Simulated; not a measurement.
# H5NOSi2: molecular dynamics

The plan is to follow the molecule's vibrations and see whether its bonds hold. The start is relaxed first. Runs: 100 steps of 0.5 fs under a Langevin thermostat at 1000 K; 100 steps of 0.5 fs under a Langevin thermostat at 200 K; 100 steps of 0.5 fs under a Langevin thermostat, set from 500 K to 10 K by a schedule. SMILES of the start: N1[SiH2]O[SiH2]1.

Method: RKS B3LYP-D4/STO-3G.

### Step 1. Starting point

Bond lengths: N1–Si2 1.742 Å, Si2–O3 1.663 Å, N1–Si4 1.743 Å, O3–Si4 1.663 Å, N1–H5 1.003 Å, Si2–H6 1.452 Å, Si2–H7 1.454 Å, Si4–H8 1.453 Å, Si4–H9 1.452 Å. Angles (14 of 16 angles, heavy atoms first): N1–Si2–O3 85.7°, Si2–N1–Si4 91.4°, Si2–O3–Si4 97.2°, N1–Si4–O3 85.7°, N1–Si2–H6 114.5°, N1–Si2–H7 114.5°, O3–Si2–H6 110.3°, O3–Si2–H7 110.2°, Si2–N1–H5 134.2°, Si4–N1–H5 134.4°, N1–Si4–H8 114.5°, N1–Si4–H9 114.6°, O3–Si4–H8 110.2°, O3–Si4–H9 110.3°.

As a file:

```xyz
9

N    -0.7337    0.3785   -0.5611
Si    0.9543    0.7550   -0.3503
O     0.9660   -0.4913    0.7507
Si   -0.6340   -0.9185    0.5985
H    -1.4680    0.7543   -1.1314
H     1.2112    2.0190    0.3174
H     1.7918    0.4238   -1.4912
H    -0.7460   -2.2489    0.0248
H    -1.3415   -0.6717    1.8425
```

### Step 2. Preparing the start

The input, input.yaml:

```yaml
crystal:
  periodic: [false, false, false]
  atoms:
    - { symbol: "N", position_ang: [-0.73374, 0.37846, -0.56113] }
    - { symbol: Si, position_ang: [0.95427, 0.75499, -0.35025] }
    - { symbol: O, position_ang: [0.96601, -0.49125, 0.75068] }
    - { symbol: Si, position_ang: [-0.63403, -0.91854, 0.59854] }
    - { symbol: H, position_ang: [-1.46802, 0.75427, -1.13139] }
    - { symbol: H, position_ang: [1.21123, 2.01898, 0.31744] }
    - { symbol: H, position_ang: [1.7918, 0.42375, -1.4912] }
    - { symbol: H, position_ang: [-0.74598, -2.24894, 0.02476] }
    - { symbol: H, position_ang: [-1.34154, -0.67172, 1.84254] }
basis:
  gaussian: { orbitals: STO-3G }
hamiltonian:
  xc: b3lyp
  dispersion: d4
relax:
  f_tol: 0.02
  max_steps: 40
scf:
  lower_state_search: "off"
```

Command:

```console
$ dft run input.yaml --threads 1 --pin off --max-ram 2048MiB --backend cpu --events-out ev --progress --plain --runs-dir out
```

What it wrote, shortened:

```text
Warning: RAYON_NUM_THREADS=1 ignored (pool sized by the plan → 1); use --threads N
[...]
Functional definition: B3LYP
[...]
446 factors; integrals over basis functions are off by at most 8.9e-6 eV
[...]
mean field -19143.45694383 eV, -703.5090667846 hartree, gradient 2.4e-6 eV, S^2 0.000000; 0 other end points of the search recorded, 0 dependent functions left out
[...]
reference -19143.45712223 eV, -703.5090733407 hartree; 24, 24 occupied and 9, 9 virtual orbitals, 446 factors
relax step   1: F+E_penalty+E_count = -19143.79922392 eV  Δ(F+E_penalty+E_count) = +0.000e0 eV  max|allowed force component| = 2.458e0 eV/Å  Δτ_max = 0.0000 Å  (12 SCF iters, accepted)
[...]
relax step   4: F+E_penalty+E_count = -19144.19428470 eV  Δ(F+E_penalty+E_count) = -8.473e-3 eV  max|allowed force component| = 5.585e-2 eV/Å  Δτ_max = 0.0213 Å  (17 SCF iters, accepted)
[...]
relax step   5: F+E_penalty+E_count = -19144.19443424 eV  Δ(F+E_penalty+E_count) = -1.495e-4 eV  max|allowed force component| = 5.228e-3 eV/Å  Δτ_max = 0.0016 Å  (13 SCF iters, accepted)
Total energy: -19144.19460964 eV, -703.5361755030 hartree
Atom 0 at    -0.713840     0.367594    -0.546946 Å, force     0.002787    -0.000543     0.002686 eV/Å
Atom 1 at     0.969265     0.760914    -0.350523 Å, force    -0.005228    -0.002686    -0.000205 eV/Å
Atom 2 at     1.051736    -0.537164     0.813705 Å, force    -0.000298     0.000144    -0.000304 eV/Å
Atom 3 at    -0.636550    -0.930581     0.608420 Å, force     0.001046     0.003988    -0.004011 eV/Å
Atom 4 at    -1.469202     0.751384    -1.135001 Å, force     0.001489    -0.001443     0.000542 eV/Å
Atom 5 at     1.280102     2.072568     0.197346 Å, force    -0.000230    -0.000889     0.000299 eV/Å
Atom 6 at     1.828534     0.575258    -1.510113 Å, force    -0.000207     0.000592     0.000664 eV/Å
Atom 7 at    -0.877104    -2.274746     0.105612 Å, force    -0.000225     0.000591     0.000685 eV/Å
Atom 8 at    -1.432940    -0.785227     1.817490 Å, force     0.000866     0.000246    -0.000356 eV/Å
Dipole moment:    -0.213234     0.107699    -0.167123 e Å
Checks for a lower state left out: stability, starts, cluster_reference, orbital_swaps, neighbouring_geometries, increment
```

It took 7.4 s on 1 thread of Arm Neoverse V1, shared host; peak memory 0.11 GiB.

Relaxation path:

```
step  energy from step 1 (eV)  largest force component (eV/Å)
   1                   0.0000                          2.4575
   2                  -0.3215                          1.4586
   3                  -0.3866                          0.4497
   4                  -0.3951                          0.0559
   5                  -0.3952                          0.0052
```

Step 1 is the start.

After: Bond lengths: N1–Si2 1.740 Å, Si2–O3 1.746 Å, N1–Si4 1.740 Å, O3–Si4 1.746 Å, N1–H5 1.031 Å, Si2–H6 1.455 Å, Si2–H7 1.455 Å, Si4–H8 1.455 Å, Si4–H9 1.455 Å. Angles (14 of 16 angles, heavy atoms first): N1–Si2–O3 87.3°, Si2–N1–Si4 92.9°, Si2–O3–Si4 92.5°, N1–Si4–O3 87.3°, N1–Si2–H6 116.9°, N1–Si2–H7 116.9°, O3–Si2–H6 114.1°, O3–Si2–H7 114.1°, Si2–N1–H5 133.5°, Si4–N1–H5 133.5°, N1–Si4–H8 116.9°, N1–Si4–H9 116.9°, O3–Si4–H8 114.1°, O3–Si4–H9 114.1°.

### Step 3. Run 1

100 steps of 0.5 fs under a Langevin thermostat at 1000 K, from the relaxed start. H is given a mass of 3.016 u.

The input, input.yaml:

```yaml
crystal:
  periodic: [false, false, false]
  atoms:
    - { symbol: "N", position_ang: [-0.71384, 0.367594, -0.546946] }
    - { symbol: Si, position_ang: [0.969265, 0.760914, -0.350523] }
    - { symbol: O, position_ang: [1.051736, -0.537164, 0.813705] }
    - { symbol: Si, position_ang: [-0.63655, -0.930581, 0.60842] }
    - { symbol: H, position_ang: [-1.469202, 0.751384, -1.135001] }
    - { symbol: H, position_ang: [1.280102, 2.072568, 0.197346] }
    - { symbol: H, position_ang: [1.828534, 0.575258, -1.510113] }
    - { symbol: H, position_ang: [-0.877104, -2.274746, 0.105612] }
    - { symbol: H, position_ang: [-1.43294, -0.785227, 1.81749] }
basis:
  gaussian: { orbitals: STO-3G }
hamiltonian:
  xc: b3lyp
  dispersion: d4
md:
  timestep: 0.5
  n_steps: 100
  ensemble: nvt_langevin
  temperature: 1000.0
  initial_velocities: maxwell_boltzmann
  seed: 267477
  friction: 0.001
  masses: [{ species: H, mass: 3.016 }]
scf:
  lower_state_search: "off"
```

Command:

```console
$ dft run input.yaml --threads 1 --pin off --max-ram 2048MiB --backend cpu --events-out ev --progress --plain --runs-dir out
```

What it wrote, shortened:

```text
Warning: RAYON_NUM_THREADS=1 ignored (pool sized by the plan → 1); use --threads N
[...]
[... 1 set-up line as earlier in the session ...]
[...]
447 factors; integrals over basis functions are off by at most 8.3e-6 eV
[...]
mean field -19143.85735270 eV, -703.5237815393 hartree, gradient 1.6e-6 eV, S^2 0.000000; 0 other end points of the search recorded, 0 dependent functions left out
[...]
reference -19143.85752810 eV, -703.5237879850 hartree; 24, 24 occupied and 9, 9 virtual orbitals, 447 factors
md step     0: t =     0.00 fs  T =   888.9 K  F+E_penalty+E_count = -19144.19443933 eV  E_kin = 1.034080 eV  (12 SCF iters)
[...]
md step    12: t =     6.00 fs  T =   379.9 K  F+E_penalty+E_count = -19143.54838339 eV  E_kin = 0.441970 eV  (18 SCF iters)
[...]
md step    24: t =    12.00 fs  T =   477.4 K  F+E_penalty+E_count = -19143.64879084 eV  E_kin = 0.555358 eV  (18 SCF iters)
[...]
md step    36: t =    18.00 fs  T =   624.7 K  F+E_penalty+E_count = -19143.76034469 eV  E_kin = 0.726753 eV  (18 SCF iters)
[...]
md step    47: t =    23.50 fs  T =   569.4 K  F+E_penalty+E_count = -19143.73424786 eV  E_kin = 0.662358 eV  (18 SCF iters)
md step    48: t =    24.00 fs  T =   527.7 K  F+E_penalty+E_count = -19143.68321899 eV  E_kin = 0.613900 eV  (18 SCF iters)
```

### Step 4. The log goes on: dynamics from the start

Output, continued, shortened:

```text
md step    49: t =    24.50 fs  T =   495.7 K  F+E_penalty+E_count = -19143.62893581 eV  E_kin = 0.576624 eV  (18 SCF iters)
[...]
md step    62: t =    31.00 fs  T =   448.4 K  F+E_penalty+E_count = -19143.53098394 eV  E_kin = 0.521653 eV  (19 SCF iters)
[...]
md step    75: t =    37.50 fs  T =   594.1 K  F+E_penalty+E_count = -19143.67117597 eV  E_kin = 0.691189 eV  (18 SCF iters)
[...]
md step    88: t =    44.00 fs  T =   704.6 K  F+E_penalty+E_count = -19143.79255705 eV  E_kin = 0.819686 eV  (18 SCF iters)
[...]
md step    99: t =    49.50 fs  T =   323.0 K  F+E_penalty+E_count = -19143.38012865 eV  E_kin = 0.375795 eV  (14 SCF iters)
[...]
md step   100: t =    50.00 fs  T =   343.8 K  F+E_penalty+E_count = -19143.40677866 eV  E_kin = 0.399926 eV  (14 SCF iters)
Total energy: -19143.40694877 eV, -703.5072295000 hartree
Atom 0 at    -0.674604     0.431101    -0.738507 Å, force     0.499344     0.758934     0.297981 eV/Å
Atom 1 at     1.119043     0.621316    -0.274958 Å, force    -0.217465     5.750778    -4.431466 eV/Å
Atom 2 at     1.001206    -0.448739     0.900080 Å, force    -0.826530    -3.852296     3.448082 eV/Å
Atom 3 at    -0.657342    -0.911807     0.505221 Å, force    -0.513488    -0.207928     0.171061 eV/Å
Atom 4 at    -1.132468     1.327905    -0.296835 Å, force     0.302112    -1.495817    -0.467837 eV/Å
Atom 5 at     1.276296     2.130644     0.017138 Å, force     0.267693    -1.879792     0.102182 eV/Å
Atom 6 at     2.090162     0.320305    -1.343375 Å, force    -0.286156    -0.106841     0.478838 eV/Å
Atom 7 at    -0.817719    -2.321508    -0.058902 Å, force     0.299053     1.480653     0.676315 eV/Å
Atom 8 at    -1.615581    -0.668328     1.604808 Å, force     0.475437    -0.447691    -0.275157 eV/Å
Dipole moment:    -0.029373    -0.039579     0.233326 e Å
Checks for a lower state left out: stability, starts, cluster_reference, orbital_swaps, neighbouring_geometries, increment
```

It took 2.1 min on 1 thread of Arm Neoverse V1, shared host; peak memory 0.085 GiB.

### Step 5. What the atoms did

The trajectory, every 6 steps (energies from step 0):

```
time (fs)  T (K)  potential energy change (meV/atom)
      0.0    889                                 0.0
      3.0    700                                27.2
      6.0    380                                71.8
      9.0    317                                79.5
     12.0    477                                60.6
     15.0    559                                54.6
     18.0    625                                48.2
     21.0    711                                35.7
     24.0    528                                56.8
     27.0    325                                87.5
     30.0    385                                81.4
     33.0    554                                60.6
     36.0    599                                58.4
     39.0    643                                50.7
     42.0    794                                34.9
     45.0    587                                56.0
     48.0    331                                89.5
     50.0    344                                87.5
```

time (fs), T (K) and a bar:
```
      0.0        889 ##############################
      2.0        817 ##########################
      4.5        539 ############
      6.5        346 ##
      8.5        303 
     11.0        410 #####
     13.0        531 ############
     15.0        559 #############
     17.5        609 ################
     19.5        689 ####################
     21.5        701 ####################
     24.0        528 ############
     26.0        401 #####
     28.5        319 #
     30.5        421 ######
     32.5        524 ###########
     35.0        592 ###############
     37.0        588 ###############
     39.0        643 #################
     41.5        774 ########################
     43.5        734 ######################
     45.5        538 ############
     48.0        331 #
     50.0        344 ##
```

### Step 6. Positions and forces

Extended XYZ, with forces in eV/Å:

```xyz
9
time_fs=6.0 T=380 dE=0.6461
N    -0.723    0.327   -0.561    0.410    1.397   -0.653
Si    1.000    0.733   -0.312   -0.922    4.447   -2.787
O     1.051   -0.463    0.774   -0.487   -3.574    3.185
Si   -0.653   -0.940    0.613    0.175   -0.599   -1.030
H    -1.505    0.832   -1.051    0.600   -0.494    0.485
H     1.399    2.158    0.210   -0.608   -1.960   -0.619
H     1.778    0.517   -1.533    0.138    0.052    0.268
H    -0.856   -2.318   -0.037    0.224    1.287    1.198
H    -1.560   -0.687    1.748    0.471   -0.557   -0.047
9
time_fs=12.5 T=510 dE=0.5222
N    -0.712    0.318   -0.590    1.516    0.782    0.083
Si    1.018    0.755   -0.304   -2.231    0.717   -2.890
O     1.039   -0.461    0.797   -0.552   -2.969    2.803
Si   -0.667   -0.949    0.605    0.924    1.748   -0.856
H    -1.503    0.885   -0.911   -0.430    0.366   -0.136
H     1.451    2.038    0.172    0.030    0.499    0.198
H     1.740    0.453   -1.526    0.457    0.188    0.060
H    -0.809   -2.221   -0.058   -0.141   -0.620    0.548
H    -1.646   -0.658    1.662    0.427   -0.710    0.190
9
time_fs=19.0 T=674 dE=0.3783
N    -0.667    0.336   -0.623   -1.860    1.334   -0.263
Si    1.009    0.787   -0.336   -1.026   -3.425    0.214
O     1.017   -0.534    0.883   -0.036    0.626   -0.234
Si   -0.668   -0.938    0.587    0.872    1.806   -0.188
H    -1.528    0.960   -0.769    1.387   -0.559    0.075
H     1.516    1.978    0.165    0.356    1.769    0.549
H     1.751    0.396   -1.505    0.536    0.228   -0.200
H    -0.784   -2.207    0.009   -0.341   -1.473   -0.254
H    -1.680   -0.712    1.604    0.112   -0.306    0.300
9
time_fs=25.0 T=470 dE=0.6206
N    -0.653    0.374   -0.657   -0.905   -0.857    0.273
Si    0.995    0.778   -0.365    2.668   -0.959    2.584
O     1.001   -0.598    0.961    0.246    2.432   -1.911
Si   -0.656   -0.906    0.565   -0.364   -1.923   -0.281
H    -1.456    1.001   -0.638   -0.585    1.054   -0.314
H     1.595    2.091    0.201   -1.134   -1.382   -0.809
H     1.823    0.365   -1.504   -0.097    0.291    0.294
H    -0.792   -2.317    0.064   -0.015    1.102    0.165
H    -1.691   -0.794    1.590    0.185    0.242   -0.001
9
time_fs=31.0 T=448 dE=0.6635
N    -0.665    0.397   -0.689   -1.209   -0.002    0.232
Si    1.014    0.756   -0.359    2.360   -0.958    2.552
O     0.993   -0.622    1.001    0.443    2.880   -2.431
Si   -0.643   -0.892    0.540   -1.341   -2.401    0.623
H    -1.416    1.126   -0.548    0.465   -0.122   -0.197
H     1.567    2.078    0.149   -0.912   -1.059   -0.460
H     1.887    0.372   -1.468   -0.212    0.045    0.189
H    -0.799   -2.325    0.142    0.158    0.999   -0.398
H    -1.678   -0.854    1.580    0.248    0.617   -0.112
9
time_fs=37.5 T=594 dE=0.5233
N    -0.704    0.419   -0.714    0.736    0.303    0.263
Si    1.063    0.718   -0.322   -1.381   -3.316    0.433
O     0.998   -0.581    0.984    0.189    1.808   -1.731
Si   -0.642   -0.905    0.518   -0.751    1.094    0.870
H    -1.335    1.262   -0.489    0.554   -1.016    0.089
H     1.434    1.979    0.031    0.573    2.511    1.056
H     1.940    0.390   -1.404    0.276   -0.384   -0.360
H    -0.811   -2.239    0.172    0.057   -1.573   -1.219
H    -1.640   -0.843    1.545   -0.254    0.573    0.600
9
time_fs=44.0 T=705 dE=0.4019
N    -0.716    0.438   -0.727    2.402   -1.162   -0.103
Si    1.099    0.649   -0.281   -1.125    3.256   -2.595
O     1.007   -0.494    0.929   -0.513   -1.609    1.163
Si   -0.647   -0.911    0.508   -0.980    0.277    0.295
H    -1.210    1.306   -0.413   -0.491   -0.005    0.544
H     1.339    2.095   -0.001    0.087   -0.947    0.417
H     2.010    0.378   -1.378    0.058   -0.400    0.142
H    -0.837   -2.301    0.061    0.379    0.552   -0.172
H    -1.636   -0.759    1.559    0.183    0.038    0.308
9
time_fs=50.0 T=344 dE=0.7877
N    -0.675    0.431   -0.739    0.499    0.759    0.298
Si    1.119    0.621   -0.275   -0.217    5.751   -4.431
O     1.001   -0.449    0.900   -0.827   -3.852    3.448
Si   -0.657   -0.912    0.505   -0.513   -0.208    0.171
H    -1.133    1.328   -0.297    0.302   -1.496   -0.468
H     1.276    2.131    0.017    0.268   -1.880    0.102
H     2.090    0.320   -1.343   -0.286   -0.107    0.479
H    -0.818   -2.321   -0.059    0.299    1.481    0.676
H    -1.616   -0.668    1.605    0.475   -0.448   -0.275
```

Reading of run 1. Against a set 1000 K the second half averages 522 K with a spread of 149 K; 65 meV/atom has gone into potential energy, and a thermostat that acts over some 1000 fs has not made it up in 50 fs. No bond forms or breaks.

### Step 7. Run 2

100 steps of 0.5 fs under a Langevin thermostat at 200 K, starting from the last frame of an earlier run, with new velocities.

The input, input.yaml:

```yaml
crystal:
  periodic: [false, false, false]
  atoms:
    - { symbol: "N", position_ang: [-0.674604, 0.431101, -0.738507] }
    - { symbol: Si, position_ang: [1.119043, 0.621316, -0.274958] }
    - { symbol: O, position_ang: [1.001206, -0.448739, 0.90008] }
    - { symbol: Si, position_ang: [-0.657342, -0.911807, 0.505221] }
    - { symbol: H, position_ang: [-1.132468, 1.327905, -0.296835] }
    - { symbol: H, position_ang: [1.276296, 2.130644, 0.017138] }
    - { symbol: H, position_ang: [2.090162, 0.320305, -1.343375] }
    - { symbol: H, position_ang: [-0.817719, -2.321508, -0.058902] }
    - { symbol: H, position_ang: [-1.615581, -0.668328, 1.604808] }
basis:
  gaussian: { orbitals: STO-3G }
hamiltonian:
  xc: b3lyp
  dispersion: d4
md:
  timestep: 0.5
  n_steps: 100
  ensemble: nvt_langevin
  temperature: 200.0
  initial_velocities: maxwell_boltzmann
  seed: 914923
  friction: 0.001
scf:
  lower_state_search: "off"
```

Command:

```console
$ dft run input.yaml --threads 1 --pin off --max-ram 2048MiB --backend cpu --events-out ev --progress --plain --runs-dir out
```

What it wrote, shortened:

```text
Warning: RAYON_NUM_THREADS=1 ignored (pool sized by the plan → 1); use --threads N
[...]
[... 1 set-up line as earlier in the session ...]
[...]
446 factors; integrals over basis functions are off by at most 1.1e-5 eV
[...]
mean field -19143.06964208 eV, -703.4948337078 hartree, gradient 1.4e-6 eV, S^2 0.000000; 0 other end points of the search recorded, 0 dependent functions left out
[...]
reference -19143.06981109 eV, -703.4948399189 hartree; 24, 24 occupied and 9, 9 virtual orbitals, 446 factors
md step     0: t =     0.00 fs  T =   177.8 K  F+E_penalty+E_count = -19143.40678212 eV  E_kin = 0.206816 eV  (13 SCF iters)
[...]
md step    12: t =     6.00 fs  T =   541.2 K  F+E_penalty+E_count = -19143.82605000 eV  E_kin = 0.629654 eV  (18 SCF iters, 3 dispersion substeps)
[...]
md step    24: t =    12.00 fs  T =   401.2 K  F+E_penalty+E_count = -19143.67343567 eV  E_kin = 0.466768 eV  (19 SCF iters, 3 dispersion substeps)
[...]
md step    36: t =    18.00 fs  T =   316.7 K  F+E_penalty+E_count = -19143.59880752 eV  E_kin = 0.368394 eV  (18 SCF iters, 3 dispersion substeps)
[...]
md step    48: t =    24.00 fs  T =   413.5 K  F+E_penalty+E_count = -19143.72037420 eV  E_kin = 0.481098 eV  (18 SCF iters, 3 dispersion substeps)
md step    49: t =    24.50 fs  T =   382.4 K  F+E_penalty+E_count = -19143.68544071 eV  E_kin = 0.444917 eV  (18 SCF iters, 3 dispersion substeps)
```

### Step 8. The output, continued: dynamics from the last frame of an earlier run

Output, continued, shortened:

```text
md step    50: t =    25.00 fs  T =   371.4 K  F+E_penalty+E_count = -19143.67429324 eV  E_kin = 0.432101 eV  (18 SCF iters, 3 dispersion substeps)
[...]
md step    62: t =    31.00 fs  T =   523.3 K  F+E_penalty+E_count = -19143.87366627 eV  E_kin = 0.608721 eV  (18 SCF iters, 3 dispersion substeps)
[...]
md step    74: t =    37.00 fs  T =   403.8 K  F+E_penalty+E_count = -19143.72515468 eV  E_kin = 0.469756 eV  (18 SCF iters, 3 dispersion substeps)
[...]
md step    86: t =    43.00 fs  T =   464.7 K  F+E_penalty+E_count = -19143.77566102 eV  E_kin = 0.540656 eV  (18 SCF iters, 3 dispersion substeps)
[...]
md step    98: t =    49.00 fs  T =   497.2 K  F+E_penalty+E_count = -19143.80511476 eV  E_kin = 0.578432 eV  (18 SCF iters, 3 dispersion substeps)
[...]
Atom 0 at    -0.556070     0.238159    -0.761136 Å, force     0.380460    -0.423798    -0.521333 eV/Å
Atom 1 at     1.052839     0.769670    -0.282960 Å, force    -0.696038    -0.246160     2.426132 eV/Å
Atom 2 at     0.978377    -0.612509     0.839730 Å, force     1.542105     1.106449    -0.336141 eV/Å
Atom 3 at    -0.665573    -0.937355     0.541441 Å, force     0.098319    -0.507629     0.732326 eV/Å
Atom 4 at    -1.257607     0.838904    -1.202222 Å, force    -0.745163     0.194386    -0.235493 eV/Å
Atom 5 at     0.917351     2.134871     0.408131 Å, force     0.555464    -1.298073    -0.928079 eV/Å
Atom 6 at     2.278192     0.644521    -1.063457 Å, force    -0.295568     0.349038    -0.269296 eV/Å
Atom 7 at    -0.769908    -2.424846     0.423264 Å, force    -0.470861     0.975043    -0.371654 eV/Å
Atom 8 at    -1.439354    -0.517382     1.717273 Å, force    -0.368718    -0.149255    -0.496462 eV/Å
Dipole moment:    -0.225351     0.225383    -0.208567 e Å
Checks for a lower state left out: stability, starts, cluster_reference, orbital_swaps, neighbouring_geometries, increment
```

Wall time 2.1 min (1 thread of Arm Neoverse V1, shared host); peak memory 0.085 GiB.

(Continued in part 2 of 2.)
